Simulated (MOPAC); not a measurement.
# PM3 run of GaPH3Cl3 (SMILES [PH3+][Ga-]([Cl])([Cl])[Cl])

What is the vertical ionisation energy of GaPH3Cl3 at PM3? 

The results are computed with MOPAC 23.2.5.

18 further runs of the same task are left out: 1 that didn't finish, 17 set aside as unsound or not needed.

## (1) The structure to begin with

GaPH3Cl3: 8 atoms, total charge 0, spin state singlet. SMILES: `[PH3+][Ga-]([Cl])([Cl])[Cl]`. The shape was relaxed beforehand at PM3.

Bond lengths: P1–Ga2 2.339 Å, Ga2–Cl3 2.224 Å, Ga2–Cl4 2.224 Å, Ga2–Cl5 2.224 Å, P1–H6 1.259 Å, P1–H7 1.259 Å, P1–H8 1.259 Å. Some angles: P1–Ga2–Cl3 107.3°, P1–Ga2–Cl4 107.3°, P1–Ga2–Cl5 107.3°, Cl3–Ga2–Cl4 111.6°, Cl3–Ga2–Cl5 111.6°, Cl4–Ga2–Cl5 111.6°, Ga2–P1–H6 114.5°, Ga2–P1–H7 114.5°, Ga2–P1–H8 114.4°, H6–P1–H7 104.1°.

## (2) The harmonic vibrations at PM3

Input file job.mop:

```
PM3 THERMO CHARGE=0 FORCE AUX(PRECISION=6) THREADS=1
PM3 frequencies

P -1.057266 1 -0.118449 1 0.490733 1
Ga 1.053226 1 0.122625 1 -0.489107 1
Cl 2.140495 1 -1.795396 1 -0.194867 1
Cl 0.733244 1 0.558906 1 -2.646575 1
Cl 2.072039 1 1.808084 1 0.544641 1
H -1.791991 1 0.899864 1 0.403352 1
H -1.033887 1 -0.373713 1 1.723100 1
H -1.756633 1 -1.042969 1 0.000277 1
```

Started as:

```
mopac job.mop
```

job.out:

```text
MOPAC v23.2.5
PM3 CALCULATION RESULTS
[...]
           Empirical Formula: H3 P Ga Cl3  =     8 atoms
      MOLECULAR POINT GROUP   :   C3v
[...]
 DIPOLE           X         Y         Z       TOTAL
 POINT-CHG.    -8.709    -0.001    -0.001     8.709
 HYBRID        -1.468     0.000     0.000     1.468
 SUM          -10.177    -0.000    -0.001    10.177
          GRADIENT NORM =   0.01432
[...]
          ZERO POINT ENERGY      14.399 KCAL/MOL
[...]
 FREQUENCY            58.25         P 1 -- H 8         +26.2% (329.3%)     97.6%
[...]
 FREQUENCY            68.42         P 1 -- H 6         +33.3% (647.9%)      0.0%
[...]
 FREQUENCY           927.64         P 1 -- H 8         +32.2% ( 47.3%)      3.7%
[...]
 FREQUENCY          1039.07         P 1 -- H 8         +56.7% ( 56.6%)      0.0%
[...]
 FREQUENCY          1606.98         P 1 -- H 8         +33.3% ( 60.9%)     99.2%
[...]
 FREQUENCY          1770.73         P 1 -- H 7         +53.8% ( 71.7%)     98.7%
[...]
   TEMP. (K)   PARTITION FUNCTION   H.O.F.    ENTHALPY  HEAT CAPACITY ENTROPY
                                   KCAL/MOL   CAL/MOLE    CAL/K/MOL  CAL/K/MOL
 298.00  VIB.     0.1430D+05                  4887.8618    23.6442    35.4156
         ROT.     0.2697D+06                   888.2803     2.9808    27.8311
         INT.     0.3857D+10                  5776.1421    26.6250    63.2467
         TRA.     0.2944D+28                  1480.4672     4.9680    41.9287
         TOT.                     -117.180    7256.6093    31.5930   105.1754
 200.00  VIB.     0.7141D+03                  2687.1890    21.1179    26.4939
         ROT.     0.1483D+06                   596.1613     2.9808    26.6425
[...]
           FORCE CONSTANT IN CARTESIAN COORDINATES (Millidynes/A)
    ATOM   CHEMICAL       X               Y               Z
   NUMBER   SYMBOL  FORCE CONSTANT  FORCE CONSTANT  FORCE CONSTANT
      1       P        3.111033        2.755602        2.755601
      2      Ga        1.067882        1.197781        1.197781
      3      Cl        0.148063        0.750661        0.054029
      4      Cl        0.148797        0.227616        0.576340
      5      Cl        0.150758        0.227044        0.574951
      6       H        0.466232        1.472814        0.352951
      7       H        0.467776        0.631575        1.192646
      8       H        0.471893        0.630656        1.189448
[...]
 * JOB ENDED NORMALLY *
[...]
```

It took 0.06 s on 1 thread of Intel Xeon 6975P-C (Granite Rapids), shared host.

## (3) The doublet cation: a single-point energy at PM3

Input file cl3gah3p.mop:

```
DISP UHF 1SCF CHARGE=1 PM3 AUX(PRECISION=6) T=10M THREADS=1
Cl3GaH3P

P     -1.057266 1    -0.118449 1     0.490733 1
Ga     1.053226 1     0.122625 1    -0.489107 1
Cl     2.140495 1    -1.795396 1    -0.194867 1
Cl     0.733244 1     0.558906 1    -2.646575 1
Cl     2.072039 1     1.808084 1     0.544641 1
H     -1.791991 1     0.899864 1     0.403352 1
H     -1.033887 1    -0.373713 1     1.723100 1
H     -1.756633 1    -1.042969 1     0.000277 1
```

Started as:

```
mopac cl3gah3p.mop
```

cl3gah3p.out:

```text
MOPAC v23.2.5
PM3 CALCULATION RESULTS
[...]
           Empirical Formula: H3 P Ga Cl3  =     8 atoms
      MOLECULAR POINT GROUP   :   C3v
[...]
     SCF FIELD WAS ACHIEVED
[...]
                              SUM =        117.01919 KCAL/MOL = FINAL HEAT OF FORMATION
          TOTAL ENERGY            =      -1171.68006 EV
          ELECTRONIC ENERGY       =      -2935.38695 EV
          CORE-CORE REPULSION     =       1763.70689 EV
          COSMO AREA              =        161.67 SQUARE ANGSTROMS
          COSMO VOLUME            =        158.61 CUBIC ANGSTROMS
          IONIZATION POTENTIAL    =         14.653016 EV
          ALPHA SOMO LUMO (EV)    =        -14.877 -8.317
          BETA  SOMO LUMO (EV)    =        -14.653 -9.879
          NO. OF ALPHA ELECTRONS  =         16
          NO. OF BETA  ELECTRONS  =         15
          MOLECULAR WEIGHT        =        210.0915         POINT GROUP:  C3v
[...]
                             CARTESIAN COORDINATES
   1    P       -1.057266000    -0.118449000     0.490733000
   2   Ga        1.053226000     0.122625000    -0.489107000
   3   Cl        2.140495000    -1.795396000    -0.194867000
   4   Cl        0.733244000     0.558906000    -2.646575000
   5   Cl        2.072039000     1.808084000     0.544641000
   6    H       -1.791991000     0.899864000     0.403352000
   7    H       -1.033887000    -0.373713000     1.723100000
   8    H       -1.756633000    -1.042969000     0.000277000
           Empirical Formula: H3 P Ga Cl3  =     8 atoms
      MOLECULAR POINT GROUP   :   C3v
[...]
              NET ATOMIC CHARGES AND DIPOLE CONTRIBUTIONS
  ATOM NO.   TYPE          CHARGE      No. of ELECS.   s-Pop       p-Pop
    1          P           1.758451        3.2415     1.25123     1.99032
    2         Ga           0.622429        2.3776     1.37053     1.00704
    3         Cl          -0.232630        7.2326     1.96662     5.26601
    4         Cl          -0.232675        7.2327     1.96662     5.26606
    5         Cl          -0.232641        7.2326     1.96662     5.26602
    6          H          -0.227639        1.2276     1.22764
    7          H          -0.227636        1.2276     1.22764
    8          H          -0.227658        1.2277     1.22766
 DIPOLE           X         Y         Z       TOTAL
 POINT-CHG.   -11.131    -1.271     5.169    12.338
 HYBRID        -0.403    -0.046     0.187     0.447
 SUM          -11.534    -1.317     5.356    12.785
[...]
                    (S**2)  =    0.762145
[...]
 * JOB ENDED NORMALLY *
[...]
```

It took 0.04 s on 1 thread of Intel Xeon 6975P-C (Granite Rapids), shared host.

## (4) Outcome

At PM3:

| quantity | value |
| --- | --- |
| run 2, PM3: heat of formation | -117.2 kcal/mol |
| doublet cation: total energy | -43.05845 Eh |
| doublet cation: HOMO energy (over α and β) | -14.65 eV |
| doublet cation: LUMO energy (over α and β) | -9.88 eV |
| doublet cation: heat of formation | 117.0 kcal/mol |
| doublet cation: ⟨S²⟩ | 0.762 |
| vertical ionisation energy (to the doublet cation) | 10.156 eV |

The vertical ionisation energy comes to 10.16 eV (234 kcal/mol).
